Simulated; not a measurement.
**Li2BrF (ordered alloy on rocksalt lattice): testing the settings of Wannier runs**

Aim: run 3 Wannier inputs for Li2BrF (ordered alloy on rocksalt lattice) as typed, and read from each log whether it ends well.

Program: an electronic-structure code. Level of theory: plane waves, PAW; the settings change from run to run, as each input shows. These are calculated values, not measurements.

**1. The starting structure**

Symmetry: P4/mmm, No. 123, tetragonal system. Conventional cell: a = 3.552 Å, b = 3.552 Å, c = 4.823 Å, α = 90.00°, β = 90.00°, γ = 90.00°. F (site symmetry 4/mmm) has 6 Li at 2.41 to 2.51 Å as nearest neighbours. Li (site symmetry 4/mmm) is surrounded by 2 F at 2.41 Å and 4 Br at 2.51 Å. Br (site symmetry 4/mmm) is surrounded by 6 Li at 2.41 to 2.51 Å. Li (site symmetry 4/mmm) has 2 Br at 2.41 Å and 4 F at 2.51 Å as nearest neighbours.

As a file:

```cif
data_structure
_symmetry_space_group_name_H-M 'P4/mmm'
_symmetry_Int_Tables_number 123
_cell_length_a 3.5525
_cell_length_b 3.5525
_cell_length_c 4.8233
_cell_angle_alpha 90.000
_cell_angle_beta 90.000
_cell_angle_gamma 90.000
_cell_volume 60.87
loop_
_atom_site_label
_atom_site_type_symbol
_atom_site_symmetry_multiplicity
_atom_site_Wyckoff_symbol
_atom_site_fract_x
_atom_site_fract_y
_atom_site_fract_z
_atom_site_occupancy
F1 F 1 a 0.00000 0.00000 0.00000 1
Li1 Li 1 b 0.00000 0.00000 0.50000 1
Br1 Br 1 d 0.50000 0.50000 0.50000 1
Li2 Li 1 c 0.50000 0.50000 0.00000 1
```

Cell and atoms come from an earlier r2SCAN relaxation.

**2. Try 1**

input.yaml reads:

```yaml
crystal:
  lattice:
    - [3.5524599019, 0.0, 0.0]
    - [0.0, 3.5524599019, 0.0]
    - [0.0, 0.0, 4.8232899083]
  atoms:
    - { symbol: F, position: [0.0, 0.0, 0.0] }
    - { symbol: Li, position: [0.0, 0.0, 0.5] }
    - { symbol: Br, position: [0.5, 0.5, 0.5] }
    - { symbol: Li, position: [0.5, 0.5, 0.0] }
kpoints:
  mp_grid: { grid: [6, 6, 4] }
  band_path:
    path:
      - [[0.0, 0.0, 0.0], [-7.424981058076e-51, 0.5, 0.0], [0.5, 0.5, 0.0], [0.0, 0.0, 0.0], [0.0, 0.0, 0.5], [-7.424981058076e-51, 0.5, 0.5], [0.5, 0.5, 0.5], [0.0, 0.0, 0.5]]
      - [[-7.424981058076e-51, 0.5, 0.0], [-7.424981058076e-51, 0.5, 0.5]]
      - [[0.5, 0.5, 0.0], [0.5, 0.5, 0.5]]
    npoints: 10
hamiltonian:
  xc: pbe
scf:
  occupations: { method: fixed }
  n_extra_bands: 8
output:
  forces: false
  stress: false
  eigenvalues: true
  wannier:
    kmesh: [6, 6, 4]
    projections:
      - { species: Li, l: s, shell: 2 }
      - { species: F, l: p, shell: 2 }
      - { species: Br, l: p, shell: 4 }
    minimise: true
    write_hr: true
    conv_tol: 1.0e-08
    max_iter: 3000
    disentanglement: { window: [-8.4, 19.13], frozen_window: [-5.4, 7.93] }
  write_density: true
  write_potential: true
  elf: true
  volumetric_format: npy
```

On the command line:

```console
> dft run input.yaml --threads 4 --pin off --max-ram 3686MiB --backend cpu --events-out ev --progress --plain --runs-dir out
```

Standard output:

```text
Warning: RAYON_NUM_THREADS=4 ignored (pool sized by the plan → 4); use --threads N
scf.n_extra_bands = 8 over 10 filled bands (N_el = 20.0): the run solves 18 bands
Engine: dft, aarch64-unknown-linux-gnu
Pseudopotentials: kind: paw
Pseudopotential: F, paw, valence charge 7, recommended cutoff 420 eV (normal), F.paw
Pseudopotential: Li, paw, valence charge 3, recommended cutoff 420 eV (normal), Li.paw
Pseudopotential: Br, paw, valence charge 7, recommended cutoff 420 eV (normal), Br.paw
Functional definition: PBE
  parameter kappa = 0.804
  parameter beta = 0.06672455060314922
  exchange = pbe_x(kappa = kappa, mu = beta*pi^2/3)
  correlation = pbe_c(beta = beta)
Crystal: 4 atoms, lattice volume = 60.870 Å³
Basis set: ecut = 420 eV, 1181 PW (Γ)
Bands: 18, of which v1, the nominal top of the filled ones, is band 10 counted from 1 (9 counted from 0)
Symmetry: 16 space group operations
Space group: P4/mmm (ITA 123), of the structure as read, at distance tolerance 3.9e-5 Å
k-points: 30 of 144
Non-local potential: F, projectors of the file, l = 0: 2, l = 1: 2, l = 2: 1
Non-local potential: Li, projectors of the file, l = 0: 3, l = 1: 2, l = 2: 1
Non-local potential: Br, projectors of the file, l = 0: 2, l = 1: 2, l = 2: 2
PAW form: soft (Blöchl's): semilocal exchange-correlation on the pseudo side does not see the compensation charge
PAW one-centre angular grid: F, 110 points (default); XC on 64 Gauss nodes
PAW one-centre angular grid: Li, 110 points (default); XC on 64 Gauss nodes
PAW one-centre angular grid: Br, 110 points (default); XC on 64 Gauss nodes
Initial density: superposition of atomic densities (neutral atoms: chi_scale 0, normalization atom), corrected by the library's trained network
Initial wavefunctions: pseudopotential atomic-orbital guess
Functional: x = pbe(κ = 0.804, μ = 0.2195149727645171), c = pbe(β = 0.06672455060314922)
SCF iter   1: F=—  HF=-4006.077967 eV  |F-HF|=—  |Δ(HF+E_count)|=         —  Δρ=1.40e-3  dr2=2.06e-3  ethr=1.77e-3  ⟨swp⟩=5.1  Hψ=2461  notcnv=0  defer=167
preconditioner: auto → none  [insulator: Δε(μ)=5.476 eV  Ē_g=13.634 eV  n_scr=14 (ndim 8)  ℏωp=17.8 eV  f_vac=0.000  ε∞_Penn≈2.7]
SCF iter   2: F=—  HF=-4006.077058 eV  |F-HF|=—  |Δ(HF+E_count)|=   9.10e-4  Δρ=1.62e-3  dr2=9.93e-4  ethr=1.03e-5  ⟨swp⟩=2.2  Hψ=1065  notcnv=0  defer=177
SCF iter   3: F=—  HF=-4006.076843 eV  |F-HF|=—  |Δ(HF+E_count)|=   2.15e-4  Δρ=2.42e-4  dr2=7.08e-5  ethr=4.96e-6  ⟨swp⟩=2.0  Hψ=743  notcnv=0  defer=176
SCF iter   4: F=—  HF=-4006.076842 eV  |F-HF|=—  |Δ(HF+E_count)|=   8.07e-7  Δρ=1.03e-4  dr2=5.21e-6  ethr=3.54e-7  ⟨swp⟩=2.0  Hψ=652  notcnv=0  defer=172
SCF iter   5: F=—  HF=-4006.076844 eV  |F-HF|=—  |Δ(HF+E_count)|=   1.73e-6  Δρ=3.18e-5  dr2=8.05e-7  ethr=2.60e-8  ⟨swp⟩=2.0  Hψ=660  notcnv=0  defer=177
SCF iter   6: F=-4006.076844 eV  HF=-4006.076844 eV  |F-HF|=1.89e-8  |Δ(HF+E_count)|=   2.67e-8  Δρ=1.03e-5  dr2=7.12e-8  ethr=5.00e-10  ⟨swp⟩=7.5  Hψ=2779  notcnv=0
SCF 1 converged in 6 iterations: F = -4006.076844 eV  dr2 = 7.12e-8
NSCF: frozen V_eff on 93 k-points
NSCF: frozen V_eff on 34 k-points
the Wannier pass solved 34 of the 144 points of its mesh, and has the states at the others by symmetry: states obtained by the crystal's operations at points that were solved too leave a residual of 2.19e-13 eV (read by the count's bands and the next), within 6.67e-6 eV
NSCF: frozen V_eff on 34 k-points
the Wannier pass solved 34 of the 144 points of its mesh, and has the states at the others by symmetry: states obtained by the crystal's operations at points that were solved too leave a residual of 5.92e-13 eV (read by the count's bands and the next), within 6.67e-6 eV
NSCF: frozen V_eff on 34 k-points
the Wannier pass solved 34 of the 144 points of its mesh, and has the states at the others by symmetry: states obtained by the crystal's operations at points that were solved too leave a residual of 4.08e-13 eV (read by the count's bands and the next), within 6.67e-6 eV
SCF converged after 6 iterations
Free energy (F): -4006.076844 eV
Harris-Foulkes:  -4006.076844 eV  (|F-HF|=1.89e-8)
Internal energy: -4006.076844 eV  (E = F + TS)
E sigma→0 (E₀):  -4006.076844 eV
Fermi energy:    1.599884 eV
--- Per-component energies (eV) ---
  E_band       = -225.575514
  E_kinetic    = 385.195680
  E_local      = -1064.425709  (includes V_loc(G=0)·N_el)
  E_nonlocal   = 77.632575
  E_hartree    = 357.415202
  E_xc         = -367.991821
  E_vxc        = -236.265503  (∫ρ·V_xc dr)
  E_paw        = -2488.707004  (= ΣΔE_a)
  E_vpaw       = -102.551412  (= ΣTr[D̂ρ^β])
  E_aug_tail   = 0.002081  (compensation charges beyond the density's cutoff)
  E_ewald      = -905.197846
  E_smearing   = -0.000000  (= −TS)
  E_closure    = -0.000000  (closes the sum)
  Σ components = -4006.076844   (vs F -4006.076844, Δ=0.00e0)
--- Band table (eV; the first three rows and the last of 30) ---
  k-point 0: bands = ["-42.1244", "-42.0860", "-17.9036", "-12.0035", "-1.3176", "0.3522", "0.3522", "1.1072", "1.3986", "1.3986", "7.1734", "9.9094", "10.1248", "13.4016", "14.9075", "14.9075", "15.3821", "15.3821"]
  k-point 1: bands = ["-42.1243", "-42.0861", "-17.9030", "-12.0266", "-1.0404", "0.4705", "0.4705", "0.7668", "1.2676", "1.2676", "7.9702", "10.0790", "10.1182", "12.6803", "13.5670", "13.5670", "15.3333", "15.4738"]
  k-point 2: bands = ["-42.1241", "-42.0862", "-17.9024", "-12.0494", "-0.6155", "0.2928", "0.6537", "0.6537", "1.0718", "1.0718", "9.5601", "9.9570", "10.2814", "11.0368", "13.0358", "13.0358", "14.2743", "14.5376"]
  k-point 29: bands = ["-42.1223", "-42.0833", "-17.8346", "-11.3725", "-1.1607", "-1.1607", "0.0201", "0.0201", "0.3895", "0.3981", "9.6184", "9.6184", "9.8612", "12.1180", "12.2166", "15.2330", "15.5600", "15.5600"]
Error: a combination of the trial orbitals is all but absent from the optimal subspace at ik = 14: its weight there is 1.8e-15 of the largest combination's or less, which the computation cannot tell from zero, so that the projections give no starting gauge (the trial orbitals are those of output.wannier.projections, and ik = 14 is k-point 15 of the .win and .amn files); move output.wannier.disentanglement.frozen_window, whose bands are always kept in the subspace
```

Run time: 8 s. Hardware: 4 threads of Arm Neoverse V1, shared host; peak memory 0.39 GiB.

Diagnosis: The run stopped with an error. Some combination of the trial orbitals has almost no weight, at one k point, in the states chosen from the window. To mend it, choose trial orbitals that match the bands, or move the windows as the message advises.

**3. Try 2**

Changes to input.yaml since step 2:

```diff
@@ -19,3 +19,3 @@
 hamiltonian:
-  xc: pbe
+  xc: r2scan
 scf:
@@ -37,6 +37,2 @@
     max_iter: 3000
-    disentanglement: { window: [-8.4, 19.13], frozen_window: [-5.4, 7.93] }
-  write_density: true
-  write_potential: true
-  elf: true
-  volumetric_format: npy
+    disentanglement: { window: [-8.81, 19.4], frozen_window: [-5.81, 8.2] }
```

On the command line:

```console
> dft run input.yaml --threads 4 --pin off --max-ram 3686MiB --backend cpu --events-out ev --progress --plain --runs-dir out
```

Standard output:

```text
Warning: RAYON_NUM_THREADS=4 ignored (pool sized by the plan → 4); use --threads N
scf.n_extra_bands = 8 over 10 filled bands (N_el = 20.0): the run solves 18 bands
[... 2 set-up lines as earlier in the session ...]
Pseudopotential: F, paw, valence charge 7, recommended cutoff 500 eV (meta_gga), F.paw
Pseudopotential: Li, paw, valence charge 3, recommended cutoff 500 eV (meta_gga), Li.paw
Pseudopotential: Br, paw, valence charge 7, recommended cutoff 500 eV (meta_gga), Br.paw
Functional definition: r2SCAN
  parameter k0 = 0.174
  parameter k1 = 0.065
  parameter a1 = 4.9479
  exchange = r2scan_x(k0 = k0, k1 = k1, a1 = a1)
  correlation = r2scan_c
Crystal: 4 atoms, lattice volume = 60.870 Å³
Basis set: ecut = 500 eV, 1545 PW (Γ), exchange–correlation on 108×108×144 points (64 copies of the dense FFT grid, shifted against one another)
Bands: 18, of which v1, the nominal top of the filled ones, is band 10 counted from 1 (9 counted from 0)
[... 2 set-up lines as earlier in the session ...]
k-points: 30 of 144
[... 4 set-up lines as earlier in the session ...]
PAW frozen core: F, regenerated for the run's functional (the file was generated under x = pbe(κ = 0.804, μ = 0.2195149727645171), c = pbe(β = 0.06672455060314922))
PAW frozen core: Br, regenerated for the run's functional (the file was generated under x = pbe(κ = 0.804, μ = 0.2195149727645171), c = pbe(β = 0.06672455060314922))
PAW one-centre angular grid: F, 302 points (default); XC on 160 Gauss nodes
PAW one-centre angular grid: Li, 302 points (default); XC on 327 of its mesh's 2665 points in the sphere
PAW one-centre angular grid: Br, 302 points (default); XC on 160 Gauss nodes
[... 2 set-up lines as earlier in the session ...]
Functional: x = r2scan, c = r2scan; τ floored in thin density (d = 2e-4 eV/Å³)
SCF iter   1: F=—  HF=-4018.537928 eV  |F-HF|=—  |Δ(HF+E_count)|=         —  Δρ=6.98e-3  dr2=3.21e-2  dr2_τ=2.79e-2  ethr=1.77e-3  ⟨swp⟩=5.2  Hψ=2578  notcnv=0  defer=173
preconditioner: auto → none  [insulator: Δε(μ)=6.208 eV  Ē_g=14.806 eV  n_scr=14 (ndim 8)  ℏωp=17.8 eV  f_vac=0.000  ε∞_Penn≈2.4]
SCF iter   2: F=—  HF=-4018.597667 eV  |F-HF|=—  |Δ(HF+E_count)|=   5.97e-2  Δρ=5.58e-3  dr2=7.80e-3  dr2_τ=1.46e-3  ethr=1.61e-4  ⟨swp⟩=2.8  Hψ=1142  notcnv=0  defer=161
SCF iter   3: F=—  HF=-4018.596017 eV  |F-HF|=—  |Δ(HF+E_count)|=   1.65e-3  Δρ=1.30e-3  dr2=6.89e-4  dr2_τ=6.75e-5  ethr=3.90e-5  ⟨swp⟩=2.0  Hψ=753  notcnv=0  defer=176
SCF iter   4: F=—  HF=-4018.595957 eV  |F-HF|=—  |Δ(HF+E_count)|=   6.04e-5  Δρ=2.53e-4  dr2=3.26e-5  dr2_τ=2.72e-6  ethr=3.44e-6  ⟨swp⟩=2.6  Hψ=646  notcnv=0  defer=178
SCF iter   5: F=—  HF=-4018.595955 eV  |F-HF|=—  |Δ(HF+E_count)|=   1.42e-6  Δρ=7.22e-5  dr2=4.27e-6  dr2_τ=1.73e-7  ethr=1.63e-7  ⟨swp⟩=2.5  Hψ=665  notcnv=0  defer=110
SCF iter   6: F=—  HF=-4018.595955 eV  |F-HF|=—  |Δ(HF+E_count)|=   1.00e-7  Δρ=1.73e-5  dr2=1.67e-7  dr2_τ=1.40e-8  ethr=2.14e-8  ⟨swp⟩=2.2  Hψ=650  notcnv=0  defer=143
SCF iter   7: F=-4018.595955 eV  HF=-4018.595955 eV  |F-HF|=1.63e-8  |Δ(HF+E_count)|=   4.22e-8  Δρ=7.11e-6  dr2=3.30e-8  dr2_τ=1.60e-9  ethr=5.00e-10  ⟨swp⟩=8.2  Hψ=2592  notcnv=0
SCF 1 converged in 7 iterations: F = -4018.595955 eV  dr2 = 3.30e-8
NSCF: frozen V_eff on 93 k-points
NSCF: frozen V_eff on 34 k-points
the Wannier pass solved 34 of the 144 points of its mesh, and has the states at the others by symmetry: states obtained by the crystal's operations at points that were solved too leave a residual of 3.68e-13 eV (read by the count's bands and the next), within 6.67e-6 eV
NSCF: frozen V_eff on 34 k-points
the Wannier pass solved 34 of the 144 points of its mesh, and has the states at the others by symmetry: states obtained by the crystal's operations at points that were solved too leave a residual of 7.90e-13 eV (read by the count's bands and the next), within 6.67e-6 eV
NSCF: frozen V_eff on 34 k-points
the Wannier pass solved 34 of the 144 points of its mesh, and has the states at the others by symmetry: states obtained by the crystal's operations at points that were solved too leave a residual of 5.01e-13 eV (read by the count's bands and the next), within 6.67e-6 eV
SCF converged after 7 iterations
Free energy (F): -4018.595955 eV
Harris-Foulkes:  -4018.595955 eV  (|F-HF|=1.63e-8)
Internal energy: -4018.595955 eV  (E = F + TS)
E sigma→0 (E₀):  -4018.595955 eV
Fermi energy:    1.189933 eV
--- Per-component energies (eV) ---
  E_band       = -242.647093
  E_kinetic    = 387.708124
  E_local      = -1067.548365  (includes V_loc(G=0)·N_el)
  E_nonlocal   = 76.563699
  E_hartree    = 359.776564
  E_xc         = -353.436185
  E_vxc        = -264.433489  (∫ρ·V_xc dr)
  E_paw        = -2516.273198  (= ΣΔE_a)
  E_vpaw       = -111.192470  (= ΣTr[D̂ρ^β])
  E_aug_tail   = 0.000838  (compensation charges beyond the density's cutoff)
  E_vtau       = 16.705106  (kinetic-family band-sum trace: ∫τ·v_τ [+ j·A + Jᵃ·Aᵃ] dr)
  E_ewald      = -905.197846
  E_core_change = -0.189585  (= ΣΔE_core)
  E_smearing   = -0.000000  (= −TS)
  E_closure    = -0.000000  (closes the sum)
  Σ components = -4018.595955   (vs F -4018.595955, Δ=0.00e0)
--- Band table (eV; the first three rows and the last of 30) ---
  k-point 0: bands = ["-43.7432", "-43.7342", "-19.5610", "-12.8712", "-1.7637", "-0.1281", "-0.1281", "0.6333", "0.9691", "0.9691", "7.5576", "10.1675", "10.5695", "14.0319", "15.2419", "15.2419", "16.1654", "16.1654"]
  k-point 1: bands = ["-43.7426", "-43.7348", "-19.5607", "-12.8936", "-1.4790", "-0.0172", "-0.0172", "0.2956", "0.8455", "0.8455", "8.3687", "10.3452", "10.5675", "13.2446", "14.0362", "14.0362", "15.8314", "16.0518"]
  k-point 2: bands = ["-43.7419", "-43.7354", "-19.5603", "-12.9157", "-1.0290", "-0.1973", "0.1411", "0.1411", "0.6744", "0.6744", "10.0776", "10.3376", "10.5584", "11.5022", "13.5025", "13.5025", "14.8665", "14.9551"]
  k-point 29: bands = ["-43.7402", "-43.7326", "-19.4959", "-12.2042", "-1.5882", "-1.5882", "-0.4725", "-0.4725", "-0.1055", "-0.0339", "9.8918", "9.8918", "10.2147", "12.7132", "12.7899", "15.9582", "16.2487", "16.2487"]
Error: a combination of the trial orbitals is all but absent from the optimal subspace at ik = 14: its weight there is 1.8e-15 of the largest combination's or less, which the computation cannot tell from zero, so that the projections give no starting gauge (the trial orbitals are those of output.wannier.projections, and ik = 14 is k-point 15 of the .win and .amn files); move output.wannier.disentanglement.frozen_window, whose bands are always kept in the subspace
```

Run time: 13 s. Hardware: 4 threads of Arm Neoverse V1, shared host; peak memory 0.49 GiB.

**Diagnosis.** The run stopped with an error. Some combination of the trial orbitals has almost no weight, at one k point, in the states chosen from the window. Fix: choose trial orbitals that match the bands, or move the windows as the message advises.

**4. Try 3**

Changes to input.yaml since step 3:

```diff
@@ -19,6 +19,6 @@
 hamiltonian:
-  xc: r2scan
+  xc: pbe
 scf:
   occupations: { method: fixed }
-  n_extra_bands: 8
+  n_extra_bands: 6
 output:
@@ -30,5 +30,5 @@
     projections:
-      - { species: Li, l: s, shell: 2 }
       - { species: F, l: p, shell: 2 }
       - { species: Br, l: p, shell: 4 }
+      - { species: Li, l: d, shell: 3 }
     minimise: true
@@ -36,3 +36,2 @@
     conv_tol: 1.0e-08
-    max_iter: 3000
-    disentanglement: { window: [-8.81, 19.4], frozen_window: [-5.81, 8.2] }
+    max_iter: 1000
```

On the command line:

```console
> dft run input.yaml --threads 4 --pin off --max-ram 3686MiB --backend cpu --events-out ev --progress --plain --runs-dir out
```

Standard output:

```text
Error: inconsistent input (output.wannier.projections): the file of Li doesn't list 3d, and it can't be added: PBE doesn't bind the shell 3d of the free atom, whose level lies at +0.47 eV. Type an atom or ion with it (hamiltonian.pseudopotentials.projection_atoms), take another file or name another shell
```

Run time: 0.06 s. Hardware: 4 threads of Arm Neoverse V1, shared host; peak memory 0.073 GiB.

**Diagnosis.** Refused before any calculation. The shell asked for is neither in the PAW file nor bound in the atom. To mend it, project on a shell that the file lists.

**5. Summary**

| try | settings | ended | fault | time |
| --- | --- | --- | --- | --- |
| 1 | PBE, 8 functions, 6×6×4, window -8.4 to 19.13 eV, frozen -5.4 to 7.93 eV | stopped by an error | some combination of the trial orbitals has almost no weight, at one k point, in the states chosen from the window | 8 s |
| 2 | r2SCAN, 8 functions, 6×6×4, window -8.81 to 19.4 eV, frozen -5.81 to 8.2 eV | stopped by an error | some combination of the trial orbitals has almost no weight, at one k point, in the states chosen from the window | 13 s |
| 3 | PBE, 16 functions, 6×6×4 | refused | the shell asked for is neither in the PAW file nor bound in the atom | 0.06 s |

2 stopped by an error, 1 refused. No run passed without a fault or warning, so no result is quoted.
